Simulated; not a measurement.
# VPbS3: one candidate of a structure search, part 3 of 3

The task: take a trial cell of VPbS3 to zero force and stress.

DFT PBE, scalar-relativistic, plane waves, PAW. Earlier steps stand in the parts before.

### 5 Changed: n_extra_bands 8

Input file input.yaml:

```yaml
crystal:
  lattice:
    - [5.1378802352, 0.0, 0.0]
    - [0.0, 5.1378802352, 0.0]
    - [0.0, 0.0, 5.1378802352]
  atoms:
    - { symbol: V, position: [0.0, 0.0, 0.0], spin: 3.56 }
    - { symbol: Pb, position: [0.5, 0.5, 0.5] }
    - { symbol: S, position: [0.5, 0.5, 0.0], spin: -0.34 }
    - { symbol: S, position: [0.0, 0.5, 0.5], spin: -0.34 }
    - { symbol: S, position: [0.5, 0.0, 0.5], spin: -0.34 }
basis:
  ecutwfc: 420
kpoints:
  mp_grid: { grid: [8, 8, 8] }
hamiltonian:
  xc: pbe
scf:
  occupations: { method: gaussian, width: 0.1 }
  n_extra_bands: 8
output:
  forces: true
  eigenvalues: true
  stress: true
magnetization:
  spin_polarized: true
relax:
  adjacent_minimum: "off"
  f_tol: 0.01
  max_steps: 80
  cell: { stress_tol: 0.05 }
```

The run is started by

```console
$ dft run input.yaml --threads 1 --pin off --max-ram 2560MiB --backend cpu --events-out ev --progress --plain --runs-dir out
```

Output:

```text
Warning: where an SCF of this run starts from atoms to list the orders of its open shells, V (site 0, from 0) starts with 3.00 μB on its 3d shell, in the place of the 3.56 μB that the deck gives it: its open shells can hold no more by Hund's first rule. To start from spheres of the given moment, type scf.initial_density.shell_occupations: []
Warning: RAYON_NUM_THREADS=1 ignored (pool sized by the plan → 1); use --threads N
scf.n_extra_bands = 8 over 23 filled bands (N_el = 45.0): the run solves 31 bands
Engine: dft, x86_64-unknown-linux-gnu
Pseudopotentials: kind: paw
Pseudopotential: V, paw, valence charge 13, recommended cutoff 420 eV (normal), V.paw
Pseudopotential: Pb, paw, valence charge 14, recommended cutoff 420 eV (normal), Pb.paw
Pseudopotential: S, paw, valence charge 6, recommended cutoff 420 eV (normal), S.paw
Functional definition: PBE
  parameter kappa = 0.804
  parameter beta = 0.06672455060314922
  exchange = pbe_x(kappa = kappa, mu = beta*pi^2/3)
  correlation = pbe_c(beta = beta)
Crystal: 5 atoms, lattice volume = 135.629 Å³
Basis set: ecut = 420 eV, 2601 PW (Γ), exchange–correlation on 72×72×72 points (8 copies of the dense FFT grid, shifted against one another)
Bands: 31, of which v1, the nominal top of the filled ones, is band 23 counted from 1 (22 counted from 0)
Symmetry: 48 space group operations
Space group: Pm-3m (ITA 221), of the structure as read, at distance tolerance 5.1e-5 Å
Magnetic group: BNS 221.92 (UNI 1594), of the structure as read, at distance tolerance 5.1e-5 Å
k-points: 35 of 512
Non-local potential: V, projectors of the file, l = 0: 3, l = 1: 2, l = 2: 3, l = 3: 1
Non-local potential: Pb, projectors of the file, l = 0: 2, l = 1: 2, l = 2: 2, l = 3: 2
Non-local potential: S, projectors of the file, l = 0: 2, l = 1: 2, l = 2: 2
PAW form: soft (Blöchl's): semilocal exchange-correlation on the pseudo side does not see the compensation charge
PAW one-centre angular grid: V, 590 points (default); XC on 64 Gauss nodes
PAW one-centre angular grid: Pb, 590 points (default); XC on 64 Gauss nodes
PAW one-centre angular grid: S, 110 points (default); XC on 64 Gauss nodes
Initial density: superposition of atomic densities (chi_scale 0.1, normalization cell, long waves kept (reshape's long-wave potential 0.03 eV rms))
Starting moments: Σ|m| = 4.58 μB on 4 of 5 sites
Initial wavefunctions: pseudopotential atomic-orbital guess
Functional: x = pbe(κ = 0.804, μ = 0.2195149727645171), c = pbe(β = 0.06672455060314922)
SCF iter   1: F=—  HF=-17519.692218 eV  |F-HF|=—  |Δ(HF+E_count)|=         —  Δρ=4.80e-2 (↑4.80e-2 ↓1.54e-2)  dr2=7.32e0  dr2_m=4.88e-1  M=2.665 μB ∫|m|=4.686 μB  β_m=0.30  ethr=3.10e-3  ⟨swp⟩=6.9  Hψ=9568  notcnv=0
Mixer restart at iter 1: flushing history
preconditioner: auto → Kerker (q_TF=auto, 2.270 Å⁻¹)  [metal: Δε(μ)=0.008 eV  Ē_g=9.573 eV  σ=0.100 eV  W_gap=0.05  n_scr=26 (ndim 8)  ℏωp=19.4 eV  f_vac=0.000  D(μ)=6.66/eV (n_scr^D=56)]
spin=Collinear: Kerker preconditioning applied to the charge; magnetization (m = ρ↑ − ρ↓) channel mixes plain (no charge-response kernel on spin).
SCF iter   2: F=—  HF=-17520.285205 eV  |F-HF|=—  |Δ(HF+E_count)|=   5.93e-1  Δρ=2.09e-2 (↑2.09e-2 ↓1.19e-2)  dr2=2.39e0  dr2_m=7.98e-2  M=2.568 μB ∫|m|=4.566 μB  β_m=0.43  ethr=3.10e-3  ⟨swp⟩=2.9  Hψ=4906  notcnv=0  defer=124
SCF iter   3: F=—  HF=-17520.787322 eV  |F-HF|=—  |Δ(HF+E_count)|=   5.02e-1  Δρ=7.22e-3 (↑7.21e-3 ↓7.22e-3)  dr2=4.38e-1  dr2_m=7.41e-3  M=2.515 μB ∫|m|=4.458 μB  β_m=0.71  ethr=3.10e-3  ⟨swp⟩=3.1  Hψ=4129  notcnv=0  defer=125
SCF iter   4: F=—  HF=-17520.835920 eV  |F-HF|=—  |Δ(HF+E_count)|=   4.86e-2  Δρ=5.67e-3 (↑5.67e-3 ↓1.54e-3)  dr2=1.02e-1  dr2_m=7.01e-3  M=2.511 μB ∫|m|=4.332 μB  β_m=0.86  ethr=9.74e-4  ⟨swp⟩=3.2  Hψ=4319  notcnv=0  defer=113
SCF iter   5: F=—  HF=-17520.836996 eV  |F-HF|=—  |Δ(HF+E_count)|=         —  Δρ=2.20e-3 (↑2.20e-3 ↓8.36e-4)  dr2=4.23e-3  dr2_m=2.02e-3  M=2.512 μB ∫|m|=4.393 μB  β_m=0.86  ethr=2.27e-4  ⟨swp⟩=2.5  Hψ=3467  notcnv=0  defer=105
Mixer restart at iter 5: flushing history
SCF iter   6: F=—  HF=-17520.843092 eV  |F-HF|=—  |Δ(HF+E_count)|=   6.10e-3  Δρ=8.24e-4 (↑8.24e-4 ↓2.67e-4)  dr2=1.42e-3  dr2_m=2.24e-4  M=2.512 μB ∫|m|=4.424 μB  β_m=0.93  ethr=9.39e-6  ⟨swp⟩=2.0  Hψ=4260  notcnv=0  defer=105
SCF iter   7: F=—  HF=-17520.844233 eV  |F-HF|=—  |Δ(HF+E_count)|=   1.14e-3  Δρ=2.12e-4 (↑2.12e-4 ↓1.50e-4)  dr2=5.03e-4  dr2_m=5.82e-6  M=2.512 μB ∫|m|=4.438 μB  β_m=0.96  ethr=3.16e-6  ⟨swp⟩=2.1  Hψ=2825  notcnv=0  defer=105
SCF iter   8: F=—  HF=-17520.844208 eV  |F-HF|=—  |Δ(HF+E_count)|=   2.47e-5  Δρ=7.68e-4 (↑7.68e-4 ↓9.11e-5)  dr2=9.07e-4  dr2_m=1.79e-4  M=2.512 μB ∫|m|=4.417 μB  β_m=0.69  ethr=1.12e-6  ⟨swp⟩=2.2  Hψ=3649  notcnv=0  defer=105  recentre
SCF iter   9: F=—  HF=-17520.844230 eV  |F-HF|=—  |Δ(HF+E_count)|=   2.13e-5  Δρ=8.95e-5 (↑8.95e-5 ↓6.93e-5)  dr2=6.05e-5  dr2_m=2.27e-6  M=2.512 μB ∫|m|=4.430 μB  β_m=0.84  ethr=1.12e-6  ⟨swp⟩=2.0  Hψ=3363  notcnv=0  defer=105
SCF iter  10: F=—  HF=-17520.844287 eV  |F-HF|=—  |Δ(HF+E_count)|=   5.74e-5  Δρ=3.52e-5 (↑3.52e-5 ↓2.51e-5)  dr2=1.30e-5  dr2_m=1.57e-7  M=2.512 μB ∫|m|=4.427 μB  β_m=0.77  ethr=1.34e-7  ⟨swp⟩=2.6  Hψ=3502  notcnv=0  defer=105
SCF iter  11: F=—  HF=-17520.844288 eV  |F-HF|=—  |Δ(HF+E_count)|=   6.83e-7  Δρ=1.99e-5 (↑1.99e-5 ↓6.51e-6)  dr2=2.08e-6  dr2_m=7.67e-8  M=2.512 μB ∫|m|=4.426 μB  β_m=0.88  ethr=2.88e-8  ⟨swp⟩=2.3  Hψ=2997  notcnv=0  defer=105
SCF iter  12: F=—  HF=-17520.844288 eV  |F-HF|=—  |Δ(HF+E_count)|=   1.68e-7  Δρ=2.74e-6 (↑2.74e-6 ↓1.81e-6)  dr2=4.77e-8  dr2_m=9.67e-10  M=2.512 μB ∫|m|=4.425 μB  β_m=0.94  ethr=4.63e-9  ⟨swp⟩=2.0  Hψ=2479  notcnv=0  defer=105
SCF iter  13: F=-17520.844288 eV  HF=-17520.844288 eV  |F-HF|=3.03e-9  |Δ(HF+E_count)|=   4.74e-8  Δρ=1.34e-6 (↑1.34e-6 ↓4.00e-7)  dr2=6.40e-9  dr2_m=4.36e-10  M=2.512 μB ∫|m|=4.425 μB  ethr=1.06e-10  ⟨swp⟩=9.0  Hψ=10140  notcnv=0
SCF 1 converged in 13 iterations: F = -17520.844288 eV  dr2 = 6.40e-9
relax step   1: F+E_penalty+E_count = -17520.84428802 eV  Δ(F+E_penalty+E_count) = +0.000e0 eV  max|allowed force component| = 1.619e-28 eV/Å  Δτ_max = 0.0000 Å  P = -0.443 GPa  Ω = 135.629 Å³  (13 SCF iters, dr2 threshold 1.00e-7 eV, accepted)
Crystal: 5 atoms, lattice volume = 134.337 Å³
Initial density: handed on by an earlier stage of this run
Starting moments: Σ|m| = 4.58 μB on 4 of 5 sites; this step starts from the density that it was given
Initial wavefunctions: those handed on with the density
iter 1 solved again at ethr=9.88e-7 eV; its pass at ethr=3.10e-3 eV (dr2=4.44e-4 eV) is discarded
SCF iter   1: F=—  HF=-17520.846094 eV  |F-HF|=—  |Δ(HF+E_count)|=         —  Δρ=3.08e-4 (↑2.28e-4 ↓3.08e-4)  dr2=4.52e-4  dr2_m=4.06e-5  M=2.513 μB ∫|m|=4.419 μB  β_m=0.65  ethr=9.88e-7  ⟨swp⟩=3.0  Hψ=11793  notcnv=0
preconditioner: auto → Kerker (q_TF=auto, 2.047 Å⁻¹)  [metal: Δε(μ)=0.014 eV  Ē_g=10.729 eV  σ=0.100 eV  W_gap=0.08  n_scr=18 (ndim 8)  ℏωp=19.5 eV  f_vac=0.000  D(μ)=5.83/eV (n_scr^D=56)]
spin=Collinear: Kerker preconditioning applied to the charge; magnetization (m = ρ↑ − ρ↓) channel mixes plain (no charge-response kernel on spin).
SCF iter   2: F=—  HF=-17520.846224 eV  |F-HF|=—  |Δ(HF+E_count)|=   1.30e-4  Δρ=2.00e-4 (↑2.00e-4 ↓1.45e-4)  dr2=1.03e-4  dr2_m=2.11e-5  M=2.513 μB ∫|m|=4.417 μB  β_m=0.65  ethr=9.88e-7  ⟨swp⟩=1.5  Hψ=2406  notcnv=0
SCF iter   3: F=—  HF=-17520.846245 eV  |F-HF|=—  |Δ(HF+E_count)|=   2.16e-5  Δρ=6.08e-5 (↑6.08e-5 ↓3.93e-5)  dr2=1.15e-5  dr2_m=1.64e-6  M=2.513 μB ∫|m|=4.415 μB  β_m=0.73  ethr=2.29e-7  ⟨swp⟩=2.1  Hψ=3573  notcnv=0
SCF iter   4: F=—  HF=-17520.846264 eV  |F-HF|=—  |Δ(HF+E_count)|=   1.83e-5  Δρ=6.52e-5 (↑6.52e-5 ↓1.17e-5)  dr2=1.02e-5  dr2_m=1.19e-6  M=2.513 μB ∫|m|=4.412 μB  β_m=0.87  ethr=2.55e-8  ⟨swp⟩=2.2  Hψ=3002  notcnv=0
SCF iter   5: F=—  HF=-17520.846278 eV  |F-HF|=—  |Δ(HF+E_count)|=   1.37e-5  Δρ=2.48e-5 (↑2.48e-5 ↓8.56e-6)  dr2=3.02e-6  dr2_m=1.63e-7  M=2.513 μB ∫|m|=4.410 μB  β_m=0.93  ethr=2.26e-8  ⟨swp⟩=2.1  Hψ=3726  notcnv=0
SCF iter   6: F=—  HF=-17520.846277 eV  |F-HF|=—  |Δ(HF+E_count)|=   2.77e-7  Δρ=5.15e-6 (↑5.15e-6 ↓3.17e-6)  dr2=5.79e-8  dr2_m=7.38e-9  M=2.513 μB ∫|m|=4.410 μB  β_m=0.95  ethr=6.72e-9  ⟨swp⟩=2.2  Hψ=2953  notcnv=0
SCF iter   7: F=—  HF=-17520.846277 eV  |F-HF|=—  |Δ(HF+E_count)|=   1.34e-7  Δρ=2.38e-6 (↑2.38e-6 ↓8.26e-7)  dr2=1.29e-8  dr2_m=1.52e-9  M=2.513 μB ∫|m|=4.410 μB  β_m=0.98  ethr=1.29e-10  ⟨swp⟩=2.0  Hψ=3767  notcnv=0
SCF iter   8: F=-17520.846277 eV  HF=-17520.846277 eV  |F-HF|=6.60e-8  |Δ(HF+E_count)|=   3.03e-8  Δρ=4.96e-6 (↑4.96e-6 ↓2.31e-7)  dr2=7.31e-8  dr2_m=7.16e-9  M=2.513 μB ∫|m|=4.410 μB  ethr=2.88e-11  ⟨swp⟩=2.4  Hψ=7640  notcnv=0
SCF 2 converged in 8 iterations: F = -17520.846277 eV  dr2 = 7.31e-8
relax step   2: F+E_penalty+E_count = -17520.84627733 eV  Δ(F+E_penalty+E_count) = -1.989e-3 eV  max|allowed force component| = 2.383e-28 eV/Å  Δτ_max = 0.0000 Å  P = -0.014 GPa  Ω = 134.337 Å³  energy of the carried Pulay correction = +1.313e-4 eV  (8 SCF iters, dr2 threshold 4.91e-7 eV, accepted)
Initial wavefunctions: pseudopotential atomic-orbital guess (no wavefunctions were taken with the density)
iter 1 solved again at ethr=1.54e-7 eV; its pass at ethr=3.10e-3 eV (dr2=6.91e-5 eV) is discarded
SCF iter   1: F=—  HF=-17520.846146 eV  |F-HF|=—  |Δ(HF+E_count)|=         —  Δρ=6.89e-6 (↑5.09e-6 ↓6.89e-6)  dr2=4.19e-8  dr2_m=4.65e-9  M=2.513 μB ∫|m|=4.410 μB  β_m=0.65  ethr=1.54e-7  ⟨swp⟩=3.9  Hψ=16314  notcnv=0
preconditioner: auto → Kerker (q_TF=auto, 2.047 Å⁻¹)  [metal: Δε(μ)=0.014 eV  Ē_g=10.733 eV  σ=0.100 eV  W_gap=0.08  n_scr=18 (ndim 8)  ℏωp=19.5 eV  f_vac=0.000  D(μ)=5.85/eV (n_scr^D=56)]
spin=Collinear: Kerker preconditioning applied to the charge; magnetization (m = ρ↑ − ρ↓) channel mixes plain (no charge-response kernel on spin).
SCF iter   2: F=—  HF=-17520.846145 eV  |F-HF|=—  |Δ(HF+E_count)|=   5.36e-7  Δρ=2.49e-6 (↑1.95e-6 ↓2.49e-6)  dr2=5.12e-9  dr2_m=1.31e-9  M=2.513 μB ∫|m|=4.410 μB  β_m=0.54  ethr=9.31e-11  ⟨swp⟩=2.9  Hψ=4372  notcnv=0
SCF iter   3: F=—  HF=-17520.846145 eV  |F-HF|=—  |Δ(HF+E_count)|=   4.29e-9  Δρ=1.20e-6 (↑9.28e-7 ↓1.20e-6)  dr2=1.35e-9  dr2_m=3.29e-10  M=2.513 μB ∫|m|=4.410 μB  β_m=0.77  ethr=1.14e-11  ⟨swp⟩=2.5  Hψ=3350  notcnv=0
SCF iter   4: F=—  HF=-17520.846145 eV  |F-HF|=—  |Δ(HF+E_count)|=   2.16e-9  Δρ=5.72e-7 (↑5.72e-7 ↓3.30e-7)  dr2=5.22e-10  dr2_m=1.07e-10  M=2.513 μB ∫|m|=4.410 μB  β_m=0.88  ethr=3.00e-12  ⟨swp⟩=2.1  Hψ=2988  notcnv=0
SCF iter   5: F=—  HF=-17520.846145 eV  |F-HF|=—  |Δ(HF+E_count)|=  5.82e-10  Δρ=2.38e-7 (↑2.38e-7 ↓6.72e-8)  dr2=2.37e-10  dr2_m=1.45e-11  M=2.513 μB ∫|m|=4.410 μB  β_m=0.94  ethr=1.16e-12  ⟨swp⟩=2.0  Hψ=3640  notcnv=0
SCF iter   6: F=—  HF=-17520.846145 eV  |F-HF|=—  |Δ(HF+E_count)|=  1.82e-11  Δρ=4.98e-8 (↑4.98e-8 ↓4.10e-8)  dr2=2.49e-11  dr2_m=3.84e-13  M=2.513 μB ∫|m|=4.410 μB  β_m=0.97  ethr=1.00e-12  ⟨swp⟩=2.2  Hψ=2828  notcnv=0
SCF iter   7: F=—  HF=-17520.846145 eV  |F-HF|=—  |Δ(HF+E_count)|=  1.46e-11  Δρ=3.52e-8 (↑3.52e-8 ↓8.35e-9)  dr2=3.13e-12  dr2_m=3.41e-13  M=2.513 μB ∫|m|=4.410 μB  β_m=0.99  ethr=1.00e-12  ⟨swp⟩=1.0  Hψ=2170  notcnv=0
SCF iter   8: F=—  HF=-17520.846145 eV  |F-HF|=—  |Δ(HF+E_count)|=    0.00e0  Δρ=1.03e-8 (↑1.03e-8 ↓2.19e-9)  dr2=2.60e-13  dr2_m=3.05e-14  M=2.513 μB ∫|m|=4.410 μB  β_m=0.99  ethr=1.00e-12  ⟨swp⟩=3.8  Hψ=7557  notcnv=0
SCF iter   9: F=-17520.846145 eV  HF=-17520.846145 eV  |F-HF|=7.28e-12  |Δ(HF+E_count)|=  3.64e-12  Δρ=1.07e-8 (↑1.07e-8 ↓6.84e-10)  dr2=3.25e-13  dr2_m=3.32e-14  M=2.513 μB ∫|m|=4.410 μB  ethr=1.00e-12  ⟨swp⟩=1.9  Hψ=4840  notcnv=0
SCF 3 converged in 9 iterations: F = -17520.846145 eV  dr2 = 3.25e-13
relax step   3: F+E_penalty+E_count = -17520.84614499 eV  Δ(F+E_penalty+E_count) = +1.323e-4 eV  max|allowed force component| = 9.992e-29 eV/Å  Δτ_max = 0.0000 Å  P = -0.014 GPa  Ω = 134.337 Å³  stress off target by 1.39e-2 GPa  SCF on the basis re-selected at this cell (its energy is not comparable with the rows above)  (9 SCF iters)
basis re-selected at this cell: Δ(F+E_penalty+E_count) = +1.323e-4 eV, ΔP = -0.000 GPa vs the last step (what re-selecting the basis moved, of the pressure what is left beyond the Pulay correction that the steps carried, after the strain that the cell walked since its last selection, with what the two solves' SCF thresholds leave and, on support functions, any second-order correction that the steps lacked; it is no measure of the basis error at this ecutwfc). This SCF's stress stands 1.39e-2 GPa from its target on what of the cell is left free (relax.cell.stress_tol is 5.00e-2 GPa) and its largest allowed force component is 9.99e-29 eV/Å (relax.f_tol is 1.00e-2 eV/Å): within both
SCF converged after 9 iterations
Magnetization: 2.5126 μB (23.7563 up, 21.2437 down)
Absolute magnetization: 4.4087 μB (∫|ρ↑−ρ↓|, with the PAW one-centre terms)
Spin contamination: 0.6662 ħ² per cell (⟨S²⟩ above its minimum at these occupations)
Per-site moments (μB) at R_I (Å): [(3.2534229527537657, 1.4938530062219342), (0.006342443713267866, 1.0563135907954395), (-0.24177159525172587, 1.0563135907954395), (-0.24177159525172623, 1.0563135907954395), (-0.24177159525172595, 1.0563135907954395)]
Free energy (F): -17520.846145 eV
Harris-Foulkes:  -17520.846145 eV  (|F-HF|=7.28e-12)
Internal energy: -17520.816891 eV  (E = F + TS)
E sigma→0 (E₀):  -17520.831518 eV
Entropy (-TS):   -0.029254 eV (-5.851 meV/atom)
Fermi energy:    5.444563 eV
--- Per-component energies (eV) ---
  E_band       = -394.362924
  E_kinetic    = 937.273549
  E_local      = -3322.289961  (includes V_loc(G=0)·N_el)
  E_nonlocal   = 403.184056
  E_hartree    = 1350.316551
  E_xc         = -633.222180
  E_vxc        = -547.916005  (∫ρ·V_xc dr)
  E_paw        = -13330.977885  (= ΣΔE_a)
  E_vpaw       = -565.247992  (= ΣTr[D̂ρ^β])
  E_aug_tail   = 0.000346  (compensation charges beyond the density's cutoff)
  E_ewald      = -2925.101367
  E_smearing   = -0.029254  (= −TS)
  E_closure    = -0.000000  (closes the sum)
  Σ components = -17520.846145   (vs F -17520.846145, Δ=0.00e0)
--- Forces (eV/Å), atoms counted from 1 ---
  atom   1  V      0.00000000     0.00000000     0.00000000
  atom   2  Pb     0.00000000     0.00000000     0.00000000
  atom   3  S      0.00000000     0.00000000    -0.00000000
  atom   4  S     -0.00000000    -0.00000000     0.00000000
  atom   5  S      0.00000000     0.00000000     0.00000000
  max |Σ_I F_I| component: 1.74e-28 eV/Å
--- Stress (GPa, compression-positive) ---
       -0.013859       0.000000       0.000000
        0.000000      -0.013859      -0.000000
        0.000000      -0.000000      -0.013859
  P = ⅓ Tr σ = -0.0139 GPa (-0.139 kbar)
--- Band table (eV; the first three rows and the last of 70) ---
  k-point 0 ↑: bands = ["-59.6995", "-33.5818", "-33.5818", "-33.5818", "-11.5594", "-11.5594", "-11.1605", "-11.1605", "-11.1605", "-8.0961", "-5.1376", "-5.1376", "0.7508", "0.7508", "0.7508", "0.8099", "4.5986", "4.5986", "4.5986", "4.6528", "4.6528", "4.6528", "4.8984", "4.8984", "5.1900", "5.1900", "5.1900", "5.8394", "11.9870", "11.9870", "12.1002"]
  k-point 1 ↑: bands = ["-59.6995", "-33.5818", "-33.5818", "-33.5818", "-11.5593", "-11.5453", "-11.1612", "-11.1612", "-11.1605", "-8.0420", "-5.2878", "-5.1349", "-0.0456", "0.7809", "0.7809", "1.8644", "4.3682", "4.4181", "4.5399", "4.5399", "4.5578", "4.5578", "4.9178", "5.1085", "5.1918", "5.3064", "5.3064", "6.2564", "11.4075", "11.8192", "11.8192"]
  k-point 2 ↑: bands = ["-59.6995", "-33.5819", "-33.5818", "-33.5818", "-11.5591", "-11.5113", "-11.1629", "-11.1629", "-11.1604", "-7.8843", "-5.6737", "-5.1282", "-0.5483", "0.8570", "0.8570", "2.7692", "4.1306", "4.3419", "4.3419", "4.4352", "4.4579", "4.4579", "4.9670", "5.1961", "5.3368", "5.5153", "5.5153", "7.0234", "10.4657", "11.4599", "11.4599"]
  k-point 34 ↓: bands = ["-56.7025", "-30.6095", "-30.6095", "-30.6095", "-11.3990", "-11.3990", "-11.1673", "-11.1673", "-11.1673", "-6.5728", "-6.5728", "-6.5728", "-4.5311", "2.4712", "2.4712", "2.4712", "4.8078", "4.8078", "5.3040", "5.3040", "5.3040", "7.1782", "7.6203", "7.6203", "7.6203", "8.1121", "8.1121", "8.6289", "8.6289", "8.6289", "9.5516"]
--- Relaxed structure (2 steps of the walk, 2 accepted, 1 SCFs on fresh bases) ---
  F+E_penalty+E_count = -17520.84614499 eV   max|allowed force component| = 9.992e-29 eV/Å   (the final SCF, on the basis selected at the relaxed cell)
  cell:  # Å, volume = 134.3373 Å³
    - [5.121520440220313, 1.2839532962581572e-34, -6.419766481290786e-35]
    - [1.2839532962581572e-34, 5.121520440220313, 0.0]
    - [-6.419766481290786e-35, 0.0, 5.121520440220313]
  atoms:
    - { symbol: V, position: [2.0011477077164766e-36, 2.2207858707585293e-37, -1.1689631121904785e-36] }
    - { symbol: Pb, position: [0.49999999999999994, 0.49999999999999994, 0.49999999999999994] }
    - { symbol: S, position: [0.49999999999999994, 0.49999999999999994, 5.881421921459406e-37] }
    - { symbol: S, position: [2.0011477077164763e-36, 0.49999999999999994, 0.49999999999999994] }
    - { symbol: S, position: [0.49999999999999994, 4.173125097798999e-37, 0.49999999999999994] }
```

Run time: 39 s. Hardware: 1 thread of Intel Xeon 6975P-C (Granite Rapids), shared host; peak memory 0.63 GiB.

| run | ending | energy change | pressure (GPa) | gap (eV) | abs. moment (μB) | force (eV/Å) | cycles | time |
| --- | --- | --- | --- | --- | --- | --- | --- | --- |
| step 4 | converged | 0 | 0.0 | 0.00 | 4.41 | 0.00 | - | 37 s |
| variant | converged | 0.0 meV/atom | 0.0 | 0.00 | 4.41 | 0.00 | - | 39 s |

With the changed band count the energy agrees within 0.5 meV/atom.

### 6 What came out

This closing draws on all 3 parts. Changes of volume or cell count from the first structure of part 1.

| quantity | value |
| --- | --- |
| symmetry at the end (tolerance 0.05 Å) | space group Pm-3m (No. 221) |
| conventional cell | a = 5.122 Å, b = 5.122 Å, c = 5.122 Å, α = 90.00°, β = 90.00°, γ = 90.00° |
| volume | 26.87 Å³/atom |
| energy over the elements | +0.83 eV/atom |
| gap on the mesh | none (metal) |
| total moment | 2.51 μB/cell |

**Reading.** The space group Pm-3m (No. 221) is kept, and the volume per atom grows by 12.6 % from the first guess. With a positive formation energy it can't be a ground state. No finished test with a distortion of lower symmetry is shown, so the end may be a saddle point. Spin-orbit coupling is left out for Pb. Other magnetic orders were not searched.
